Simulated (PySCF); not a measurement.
# B2ClH7P2: core binding energies at several levels of theory, part 2 of 3

PySCF 2.14.0. Atoms count from 0. The steps go on from the part before.

## Step 6: X-ray photoelectron lines: PBE, X2C

The job: settings as JSON, then the geometry in Å.

```
{"job": {"kind": "xps", "xc": "PBE"}, "charge": 0, "multiplicity": 1}
Cl    -0.075390    -2.997127    -0.145387
B      0.023716    -1.244240    -0.586073
P      1.327165    -0.038752     0.295550
B      0.032708     1.445175     0.192125
P     -1.349725     0.048687     0.026300
H      0.147375    -0.991982    -1.771936
H      1.648185    -0.434114     1.616321
H      2.613108     0.102996    -0.279109
H      0.158039     1.937271    -0.913933
H     -0.036121     2.212284     1.123882
H     -2.475430     0.269744    -0.803390
H     -1.964372    -0.312381     1.249157
```

Method: delta-SCF UKS PBE, pcX-2 on the ionised atom, pcseg-1 elsewhere, spin-free X2C.

The log of the run:

```text
ground state, core basis on atom 0 (Cl), 159 functions
  cycle   1  E = -1199.09068193  |g| = 4.43e-01
  cycle   2  E = -1199.00037835  |g| = 6.70e-01
  cycle   3  E = -1199.16176611  |g| = 7.55e-02
  cycle   4  E = -1199.16303201  |g| = 4.35e-02
  cycle   5  E = -1199.16352089  |g| = 6.75e-03
  cycle   6  E = -1199.16353309  |g| = 3.13e-03
  cycle   7  E = -1199.16353609  |g| = 5.94e-04
  cycle   8  E = -1199.16353728  |g| = 9.11e-05
  E(ground) = -1199.16341242 Eh
hole in Cl 1s of atom 0
  cycle   1  E = -1094.14988356  |g| = 5.56e+00
  cycle   2  E = -1093.87254587  |g| = 2.58e+00
  cycle   3  E = -1094.14909338  |g| = 1.47e+00
  cycle   4  E = -1095.33032591  |g| = 3.37e-01
  cycle   5  E = -1095.37464872  |g| = 2.40e-01
  cycle   6  E = -1095.41111822  |g| = 3.13e-02
  cycle   7  E = -1095.41160437  |g| = 9.29e-03
  cycle   8  E = -1095.41166471  |g| = 2.43e-03
  cycle   9  E = -1095.41166918  |g| = 5.95e-04
  cycle  10  E = -1095.41166990  |g| = 3.01e-04
  E(ion) = -1095.41149404 Eh   <S^2> = 0.7509   hole on atom = 1.000   binding energy = 2823.234 eV
hole in Cl 2p of atom 0
  cycle   1  E = -1191.16826447  |g| = 1.67e+00
  cycle   2  E = -1190.64392032  |g| = 1.62e+00
  cycle   3  E = -1191.45480906  |g| = 4.87e-01
  cycle   4  E = -1191.60138554  |g| = 2.35e-01
  cycle   5  E = -1191.63524887  |g| = 7.26e-02
  cycle   6  E = -1191.63772638  |g| = 1.78e-02
  cycle   7  E = -1191.63790013  |g| = 4.60e-03
  cycle   8  E = -1191.63791359  |g| = 1.79e-03
  cycle   9  E = -1191.63791431  |g| = 2.48e-04
  E(ion) = -1191.63773221 Eh   <S^2> = 0.7514   hole on atom = 1.001   binding energy = 204.784 eV
  2p3/2 = 204.105 eV   2p1/2 = 205.767 eV
ground state, core basis on atom 1 (B), 148 functions
  cycle   1  E = -1198.97090391  |g| = 5.69e-02
  cycle   2  E = -1198.97073877  |g| = 2.82e-02
  cycle   3  E = -1198.97063821  |g| = 3.33e-02
  cycle   4  E = -1198.97098815  |g| = 2.52e-03
  cycle   5  E = -1198.97098957  |g| = 4.03e-04
  E(ground) = -1198.97084791 Eh
hole in B 1s of atom 1
  cycle   1  E = -1191.35284646  |g| = 1.20e+00
  cycle   2  E = -1189.63573483  |g| = 2.15e+00
  cycle   3  E = -1191.74044024  |g| = 3.32e-01
  cycle   4  E = -1191.78677475  |g| = 1.72e-01
  cycle   5  E = -1191.80312406  |g| = 4.85e-02
  cycle   6  E = -1191.80475480  |g| = 7.99e-03
  cycle   7  E = -1191.80478913  |g| = 3.47e-03
  cycle   8  E = -1191.80479838  |g| = 1.14e-03
  cycle   9  E = -1191.80480025  |g| = 3.00e-04
  E(ion) = -1191.80463115 Eh   <S^2> = 0.7672   hole on atom = 1.000   binding energy = 195.003 eV
ground state, core basis on atom 2 (P), 159 functions
  cycle   1  E = -1199.07344381  |g| = 3.10e-01
  cycle   2  E = -1199.07339642  |g| = 4.72e-02
  cycle   3  E = -1199.07314033  |g| = 4.72e-02
  cycle   4  E = -1199.07365804  |g| = 9.71e-03
  cycle   5  E = -1199.07369196  |g| = 1.99e-03
  cycle   6  E = -1199.07369548  |g| = 3.10e-04
  E(ground) = -1199.07364261 Eh
hole in P 1s of atom 2
  cycle   1  E = -1119.01148051  |g| = 4.79e+00
  cycle   2  E = -1115.91642499  |g| = 3.28e+00
  cycle   3  E = -1112.68807953  |g| = 2.83e+00
  cycle   4  E = -1119.98906782  |g| = 5.14e-01
  cycle   5  E = -1119.86094478  |g| = 6.95e-01
  cycle   6  E = -1120.16662973  |g| = 8.68e-02
  cycle   7  E = -1120.17004763  |g| = 4.56e-02
  cycle   8  E = -1120.17133371  |g| = 1.09e-02
  cycle   9  E = -1120.17141877  |g| = 1.63e-03
  cycle  10  E = -1120.17142024  |g| = 6.09e-04
  cycle  11  E = -1120.17142017  |g| = 1.35e-04
  E(ion) = -1120.17137644 Eh   <S^2> = 0.7514   hole on atom = 1.000   binding energy = 2147.040 eV
hole in P 2p of atom 2
  cycle   1  E = -1193.65839252  |g| = 1.39e+00
  cycle   2  E = -1190.96368856  |g| = 2.37e+00
  cycle   3  E = -1193.74527535  |g| = 6.38e-01
  cycle   4  E = -1194.02698071  |g| = 2.05e-01
  cycle   5  E = -1194.04462294  |g| = 1.03e-01
  cycle   6  E = -1194.05165141  |g| = 2.68e-02
  cycle   7  E = -1194.05206864  |g| = 8.62e-03
  cycle   8  E = -1194.05211303  |g| = 3.22e-03
  cycle   9  E = -1194.05212101  |g| = 8.67e-04
  cycle  10  E = -1194.05212022  |g| = 1.75e-04
  E(ion) = -1194.05206652 Eh   <S^2> = 0.7521   hole on atom = 1.002   binding energy = 136.644 eV
  2p3/2 = 136.403 eV   2p1/2 = 137.293 eV
ground state, core basis on atom 3 (B), 148 functions
  cycle   1  E = -1198.96916245  |g| = 5.62e-02
  cycle   2  E = -1198.96910593  |g| = 1.86e-02
  cycle   3  E = -1198.96903065  |g| = 2.37e-02
  cycle   4  E = -1198.96921915  |g| = 2.42e-03
  cycle   5  E = -1198.96922291  |g| = 4.41e-04
  E(ground) = -1198.96957887 Eh
hole in B 1s of atom 3
  cycle   1  E = -1191.39655915  |g| = 1.19e+00
  cycle   2  E = -1187.19553586  |g| = 2.83e+00
  cycle   3  E = -1191.65462806  |g| = 5.07e-01
  cycle   4  E = -1191.73843828  |g| = 3.94e-01
  cycle   5  E = -1191.84258184  |g| = 5.85e-02
  cycle   6  E = -1191.84383626  |g| = 3.87e-02
  cycle   7  E = -1191.84473637  |g| = 9.89e-03
  cycle   8  E = -1191.84480039  |g| = 1.03e-03
  cycle   9  E = -1191.84480078  |g| = 4.92e-04
  E(ion) = -1191.84515837 Eh   <S^2> = 0.7656   hole on atom = 1.000   binding energy = 193.865 eV
```

It took 22 s on 1 thread of Arm Neoverse V2, shared host; peak memory 0.55 GiB.

The holes in one table. −ε is the ground-state orbital energy:

| hole | stands for | environment | ΔSCF (eV; 2p as the shell's mean) | −ε (eV) | ⟨S²⟩ |
| --- | --- | --- | --- | --- | --- |
| Cl1s on Cl0 | Cl0 | chlorine bonded to B | 2823.23 | 2747.6 | 0.751 |
| Cl2p on Cl0 | Cl0 | chlorine bonded to B | 204.66 | 189.4 | 0.751 |
| B1s on B1 | B1 | boron bonded to Cl, 2 P, H, in a 4-membered ring | 195.00 | 177.9 | 0.767 |
| P1s on P2 | P2, P4 | phosphorus bonded to 2 B, 2 H, in a 4-membered ring | 2147.04 | 2082.5 | 0.751 |
| P2p on P2 | P2, P4 | phosphorus bonded to 2 B, 2 H, in a 4-membered ring | 136.70 | 123.9 | 0.752 |
| B1s on B3 | B3 | boron bonded to 2 P, 2 H, in a 4-membered ring | 193.87 | 176.7 | 0.766 |

Each hole run stands for the others of its class of like atoms.

With the spin-orbit splitting: Cl0 2p3/2 204.11, 2p1/2 205.77 eV; P2 2p3/2 136.40, 2p1/2 137.29 eV. The table gives each 2p level as the mean over the whole 2p shell (two parts 2p3/2, one part 2p1/2), which differs a little from the single hole in the log.

## Step 7: Core holes by ΔSCF: HF, X2C

Same as in step 6 but for these lines:

```diff
@@ -1,2 +1,2 @@
-{"job": {"kind": "xps", "xc": "PBE"}, "charge": 0, "multiplicity": 1}
+{"job": {"kind": "xps", "xc": "HF"}, "charge": 0, "multiplicity": 1}
 Cl    -0.075390    -2.997127    -0.145387
```

With the program's defaults for keys left out, this is: delta-SCF UKS HF, pcX-2 on the ionised atom, pcseg-1 elsewhere, spin-free X2C.

The log of the run:

```text
ground state, core basis on atom 0 (Cl), 159 functions
  cycle   1  E = -1197.21653026  |g| = 4.17e-01
  cycle   2  E = -1197.28921121  |g| = 1.72e-01
  cycle   3  E = -1197.29845294  |g| = 5.87e-02
  cycle   4  E = -1197.30004164  |g| = 1.11e-02
  cycle   5  E = -1197.30010811  |g| = 3.35e-03
  cycle   6  E = -1197.30011476  |g| = 1.04e-03
  cycle   7  E = -1197.30011553  |g| = 2.46e-04
  E(ground) = -1197.30011553 Eh
hole in Cl 1s of atom 0
  cycle   1  E = -1092.12676106  |g| = 5.42e+00
  cycle   2  E = -1093.23249051  |g| = 1.14e+00
  cycle   3  E = -1093.34715283  |g| = 1.04e-01
  cycle   4  E = -1093.34926289  |g| = 1.47e-02
  cycle   5  E = -1093.34936496  |g| = 4.01e-03
  cycle   6  E = -1093.34937853  |g| = 1.39e-03
  cycle   7  E = -1093.34938080  |g| = 4.72e-04
  E(ion) = -1093.34938080 Eh   <S^2> = 0.7526   hole on atom = 1.000   binding energy = 2828.644 eV
hole in Cl 2p of atom 0
  cycle   1  E = -1189.30748223  |g| = 1.63e+00
  cycle   2  E = -1189.71505668  |g| = 5.54e-01
  cycle   3  E = -1189.76201327  |g| = 2.98e-02
  cycle   4  E = -1189.76255711  |g| = 1.06e-02
  cycle   5  E = -1189.76265768  |g| = 4.81e-03
  cycle   6  E = -1189.76268852  |g| = 1.80e-03
  cycle   7  E = -1189.76269391  |g| = 6.17e-04
  cycle   8  E = -1189.76269461  |g| = 2.24e-04
  E(ion) = -1189.76269461 Eh   <S^2> = 0.7581   hole on atom = 1.001   binding energy = 205.104 eV
  2p3/2 = 204.551 eV   2p1/2 = 206.156 eV
ground state, core basis on atom 1 (B), 148 functions
  cycle   1  E = -1197.11366870  |g| = 2.78e-02
  cycle   2  E = -1197.11380839  |g| = 5.97e-03
  cycle   3  E = -1197.11381988  |g| = 2.73e-03
  cycle   4  E = -1197.11382247  |g| = 4.93e-04
  E(ground) = -1197.11382247 Eh
hole in B 1s of atom 1
  cycle   1  E = -1189.47678708  |g| = 1.17e+00
  cycle   2  E = -1189.69879121  |g| = 6.97e-01
  cycle   3  E = -1189.91290152  |g| = 1.31e-01
  cycle   4  E = -1189.92259901  |g| = 2.28e-02
  cycle   5  E = -1189.92335422  |g| = 1.44e-02
  cycle   6  E = -1189.92394991  |g| = 9.07e-03
  cycle   7  E = -1189.92433637  |g| = 3.44e-03
  cycle   8  E = -1189.92438915  |g| = 1.05e-03
  cycle   9  E = -1189.92439213  |g| = 4.57e-04
  E(ion) = -1189.92439213 Eh   <S^2> = 0.8161   hole on atom = 1.000   binding energy = 195.634 eV
ground state, core basis on atom 2 (P), 159 functions
  cycle   1  E = -1197.21449154  |g| = 8.43e-02
  cycle   2  E = -1197.21470082  |g| = 7.84e-03
  cycle   3  E = -1197.21471380  |g| = 2.45e-03
  cycle   4  E = -1197.21471594  |g| = 8.40e-04
  cycle   5  E = -1197.21471638  |g| = 2.51e-04
  E(ground) = -1197.21471638 Eh
hole in P 1s of atom 2
  cycle   1  E = -1117.01353094  |g| = 4.68e+00
  cycle   2  E = -1117.98546548  |g| = 1.10e+00
  cycle   3  E = -1118.13232577  |g| = 1.33e-01
  cycle   4  E = -1118.13907416  |g| = 3.03e-02
  cycle   5  E = -1118.13961389  |g| = 7.40e-03
  cycle   6  E = -1118.13967876  |g| = 3.39e-03
  cycle   7  E = -1118.13969887  |g| = 1.70e-03
  cycle   8  E = -1118.13970674  |g| = 8.47e-04
  cycle   9  E = -1118.13970906  |g| = 3.27e-04
  E(ion) = -1118.13970906 Eh   <S^2> = 0.7550   hole on atom = 1.000   binding energy = 2151.741 eV
hole in P 2p of atom 2
  cycle   1  E = -1191.79586455  |g| = 1.35e+00
  cycle   2  E = -1192.11255005  |g| = 5.09e-01
  cycle   3  E = -1192.17679615  |g| = 4.36e-02
  cycle   4  E = -1192.17806163  |g| = 1.73e-02
  cycle   5  E = -1192.17833658  |g| = 6.99e-03
  cycle   6  E = -1192.17842014  |g| = 3.49e-03
  cycle   7  E = -1192.17844744  |g| = 1.68e-03
  cycle   8  E = -1192.17845646  |g| = 6.73e-04
  cycle   9  E = -1192.17845785  |g| = 2.36e-04
  E(ion) = -1192.17845785 Eh   <S^2> = 0.7631   hole on atom = 1.002   binding energy = 137.044 eV
  2p3/2 = 136.775 eV   2p1/2 = 137.627 eV
ground state, core basis on atom 3 (B), 148 functions
  cycle   1  E = -1197.11053665  |g| = 2.33e-02
  cycle   2  E = -1197.11061940  |g| = 3.62e-03
  cycle   3  E = -1197.11062579  |g| = 1.24e-03
  cycle   4  E = -1197.11062664  |g| = 4.57e-04
  E(ground) = -1197.11062664 Eh
hole in B 1s of atom 3
  cycle   1  E = -1189.52676700  |g| = 1.17e+00
  cycle   2  E = -1189.81018095  |g| = 5.79e-01
  cycle   3  E = -1189.96131073  |g| = 1.00e-01
  cycle   4  E = -1189.96701934  |g| = 1.85e-02
  cycle   5  E = -1189.96758893  |g| = 1.25e-02
  cycle   6  E = -1189.96801033  |g| = 7.76e-03
  cycle   7  E = -1189.96825012  |g| = 2.89e-03
  cycle   8  E = -1189.96828301  |g| = 9.65e-04
  cycle   9  E = -1189.96828548  |g| = 5.03e-04
  cycle  10  E = -1189.96828624  |g| = 2.06e-04
  E(ion) = -1189.96828624 Eh   <S^2> = 0.8016   hole on atom = 1.000   binding energy = 194.353 eV
```

It took 26 s on 1 thread of Arm Neoverse V2, shared host; peak memory 0.53 GiB.

Binding energies by hole, beside the orbital energy of the ground state; the difference holds orbital relaxation and, for a density functional, its self-interaction error:

```
       hole  stands for                                          environment  ΔSCF (eV; 2p as the shell's mean)  −ε (eV)   ⟨S²⟩
Cl1s on Cl0         Cl0                                 chlorine bonded to B                            2828.64   2861.9  0.753
Cl2p on Cl0         Cl0                                 chlorine bonded to B                             205.09    217.5  0.758
  B1s on B1          B1     boron bonded to Cl, 2 P, H, in a 4-membered ring                             195.63    207.8  0.816
  P1s on P2      P2, P4  phosphorus bonded to 2 B, 2 H, in a 4-membered ring                            2151.74   2182.4  0.755
  P2p on P2      P2, P4  phosphorus bonded to 2 B, 2 H, in a 4-membered ring                             137.06    147.5  0.763
  B1s on B3          B3       boron bonded to 2 P, 2 H, in a 4-membered ring                             194.35    206.4  0.802
```

Each hole run stands for the others of its class of like atoms.

With the spin-orbit splitting: Cl0 2p3/2 204.55, 2p1/2 206.16 eV; P2 2p3/2 136.78, 2p1/2 137.63 eV. The table gives each 2p level as the mean over the whole 2p shell (two parts 2p3/2, one part 2p1/2), which differs a little from the single hole in the log.

## Step 8: Core holes by ΔSCF: SCAN, X2C

Same as in step 7 but for these lines:

```diff
@@ -1,2 +1,2 @@
-{"job": {"kind": "xps", "xc": "HF"}, "charge": 0, "multiplicity": 1}
+{"job": {"kind": "xps", "basis": "pcX-1"}, "charge": 0, "multiplicity": 1}
 Cl    -0.075390    -2.997127    -0.145387
```

With the program's defaults for keys left out, this is: delta-SCF UKS SCAN, pcX-1 on the ionised atom, pcseg-1 elsewhere, spin-free X2C.

The log of the run:

```text
ground state, core basis on atom 0 (Cl), 139 functions
  cycle   1  E = -1199.72978145  |g| = 3.59e-01
  cycle   2  E = -1199.70157749  |g| = 4.71e-01
  cycle   3  E = -1199.77631331  |g| = 5.06e-02
  cycle   4  E = -1199.77681316  |g| = 3.57e-02
  cycle   5  E = -1199.77710951  |g| = 4.79e-03
  cycle   6  E = -1199.77711457  |g| = 2.36e-03
  cycle   7  E = -1199.77711691  |g| = 5.65e-04
  cycle   8  E = -1199.77711755  |g| = 1.17e-04
  E(ground) = -1199.81131083 Eh
hole in Cl 1s of atom 0
  cycle   1  E = -1094.60584075  |g| = 5.47e+00
  cycle   2  E = -1095.14252906  |g| = 2.10e+00
  cycle   3  E = -1095.60004399  |g| = 6.93e-01
  cycle   4  E = -1095.79436178  |g| = 2.83e-01
  cycle   5  E = -1095.84437881  |g| = 9.79e-02
  cycle   6  E = -1095.84982713  |g| = 2.10e-02
  cycle   7  E = -1095.84997699  |g| = 1.17e-02
  cycle   8  E = -1095.85006463  |g| = 2.52e-03
  cycle   9  E = -1095.85006904  |g| = 7.85e-04
  cycle  10  E = -1095.85006823  |g| = 1.81e-04
  E(ion) = -1095.89373101 Eh   <S^2> = 0.7521   hole on atom = 1.000   binding energy = 2827.741 eV
hole in Cl 2p of atom 0
  cycle   1  E = -1191.74011325  |g| = 1.70e+00
  cycle   2  E = -1191.78428353  |g| = 1.19e+00
  cycle   3  E = -1192.15111484  |g| = 2.67e-01
  cycle   4  E = -1192.18763852  |g| = 1.48e-01
  cycle   5  E = -1192.20216797  |g| = 2.78e-02
  cycle   6  E = -1192.20253741  |g| = 8.59e-03
  cycle   7  E = -1192.20258459  |g| = 2.96e-03
  cycle   8  E = -1192.20258733  |g| = 8.95e-04
  cycle   9  E = -1192.20258855  |g| = 2.31e-04
  E(ion) = -1192.24719447 Eh   <S^2> = 0.7514   hole on atom = 1.001   binding energy = 205.830 eV
  2p3/2 = 205.237 eV   2p1/2 = 206.879 eV
ground state, core basis on atom 1 (B), 127 functions
  cycle   1  E = -1199.59430970  |g| = 2.44e-02
  cycle   2  E = -1199.59420844  |g| = 2.41e-02
  cycle   3  E = -1199.59437051  |g| = 8.51e-03
  cycle   4  E = -1199.59439464  |g| = 1.35e-03
  cycle   5  E = -1199.59439170  |g| = 3.22e-04
  E(ground) = -1199.64573524 Eh
hole in B 1s of atom 1
  cycle   1  E = -1191.95823828  |g| = 1.18e+00
  cycle   2  E = -1190.71664730  |g| = 1.87e+00
  cycle   3  E = -1192.33446026  |g| = 3.27e-01
  cycle   4  E = -1192.38853646  |g| = 1.27e-01
  cycle   5  E = -1192.39754547  |g| = 3.13e-02
  cycle   6  E = -1192.39819848  |g| = 9.92e-03
  cycle   7  E = -1192.39828177  |g| = 4.99e-03
  cycle   8  E = -1192.39830500  |g| = 2.40e-03
  cycle   9  E = -1192.39831113  |g| = 1.21e-03
  cycle  10  E = -1192.39831261  |g| = 4.33e-04
  E(ion) = -1192.44941715 Eh   <S^2> = 0.7832   hole on atom = 1.000   binding energy = 195.822 eV
ground state, core basis on atom 2 (P), 139 functions
  cycle   1  E = -1199.71214775  |g| = 2.12e-01
  cycle   2  E = -1199.71210970  |g| = 3.33e-02
  cycle   3  E = -1199.71194157  |g| = 4.25e-02
  cycle   4  E = -1199.71246937  |g| = 3.57e-03
  cycle   5  E = -1199.71247266  |g| = 2.42e-03
  cycle   6  E = -1199.71247260  |g| = 2.52e-04
  E(ground) = -1199.73156241 Eh
hole in P 1s of atom 2
  cycle   1  E = -1119.51411552  |g| = 4.72e+00
  cycle   2  E = -1118.19104254  |g| = 2.59e+00
  cycle   3  E = -1118.43120338  |g| = 1.73e+00
  cycle   4  E = -1120.63995674  |g| = 2.14e-01
  cycle   5  E = -1120.63223557  |g| = 2.32e-01
  cycle   6  E = -1120.66901437  |g| = 3.08e-02
  cycle   7  E = -1120.66941443  |g| = 1.86e-02
  cycle   8  E = -1120.66964736  |g| = 3.45e-03
  cycle   9  E = -1120.66965319  |g| = 9.36e-04
  cycle  10  E = -1120.66965347  |g| = 3.50e-04
  E(ion) = -1120.68961028 Eh   <S^2> = 0.7520   hole on atom = 1.000   binding energy = 2150.841 eV
hole in P 2p of atom 2
  cycle   1  E = -1194.24811589  |g| = 1.39e+00
  cycle   2  E = -1193.49735437  |g| = 1.57e+00
  cycle   3  E = -1194.49798554  |g| = 4.41e-01
  cycle   4  E = -1194.63441058  |g| = 1.28e-01
  cycle   5  E = -1194.64149414  |g| = 6.97e-02
  cycle   6  E = -1194.64460363  |g| = 1.63e-02
  cycle   7  E = -1194.64475590  |g| = 6.13e-03
  cycle   8  E = -1194.64478170  |g| = 2.02e-03
  cycle   9  E = -1194.64478440  |g| = 8.78e-04
  cycle  10  E = -1194.64478415  |g| = 3.62e-04
  E(ion) = -1194.67436712 Eh   <S^2> = 0.7542   hole on atom = 1.002   binding energy = 137.613 eV
  2p3/2 = 137.383 eV   2p1/2 = 138.269 eV
ground state, core basis on atom 3 (B), 127 functions
  cycle   1  E = -1199.59414409  |g| = 5.23e-02
  cycle   2  E = -1199.59364129  |g| = 6.08e-02
  cycle   3  E = -1199.59487760  |g| = 7.92e-03
  cycle   4  E = -1199.59489684  |g| = 3.27e-03
  cycle   5  E = -1199.59490271  |g| = 8.37e-04
  cycle   6  E = -1199.59490419  |g| = 1.73e-04
  E(ground) = -1199.64610684 Eh
hole in B 1s of atom 3
  cycle   1  E = -1192.00625698  |g| = 1.18e+00
  cycle   2  E = -1190.18301665  |g| = 2.06e+00
  cycle   3  E = -1192.34827623  |g| = 3.52e-01
  cycle   4  E = -1192.40443320  |g| = 2.29e-01
  cycle   5  E = -1192.43960633  |g| = 5.57e-02
  cycle   6  E = -1192.44133400  |g| = 1.87e-02
  cycle   7  E = -1192.44154511  |g| = 8.15e-03
  cycle   8  E = -1192.44159919  |g| = 2.62e-03
  cycle   9  E = -1192.44160824  |g| = 1.41e-03
  cycle  10  E = -1192.44160929  |g| = 5.11e-04
  cycle  11  E = -1192.44161280  |g| = 1.28e-04
  E(ion) = -1192.49474664 Eh   <S^2> = 0.7803   hole on atom = 1.000   binding energy = 194.598 eV
```

Run time: 29 s. Hardware: 1 thread of Arm Neoverse V2, shared host; peak memory 0.53 GiB.

Binding energies by hole, beside the orbital energy of the ground state; the difference holds orbital relaxation and, for a density functional, its self-interaction error:

```
       hole  stands for                                          environment  ΔSCF (eV; 2p as the shell's mean)  −ε (eV)   ⟨S²⟩
Cl1s on Cl0         Cl0                                 chlorine bonded to B                            2827.74   2762.9  0.752
Cl2p on Cl0         Cl0                                 chlorine bonded to B                             205.78    192.7  0.751
  B1s on B1          B1     boron bonded to Cl, 2 P, H, in a 4-membered ring                             195.82    180.8  0.783
  P1s on P2      P2, P4  phosphorus bonded to 2 B, 2 H, in a 4-membered ring                            2150.84   2093.8  0.752
  P2p on P2      P2, P4  phosphorus bonded to 2 B, 2 H, in a 4-membered ring                             137.68    126.9  0.754
  B1s on B3          B3       boron bonded to 2 P, 2 H, in a 4-membered ring                             194.60    179.5  0.780
```

Each hole run stands for the others of its class of like atoms.

With the spin-orbit splitting: Cl0 2p3/2 205.24, 2p1/2 206.88 eV; P2 2p3/2 137.38, 2p1/2 138.27 eV. The table gives each 2p level as the mean over the whole 2p shell (two parts 2p3/2, one part 2p1/2), which differs a little from the single hole in the log.

[end of part 2 of 3]
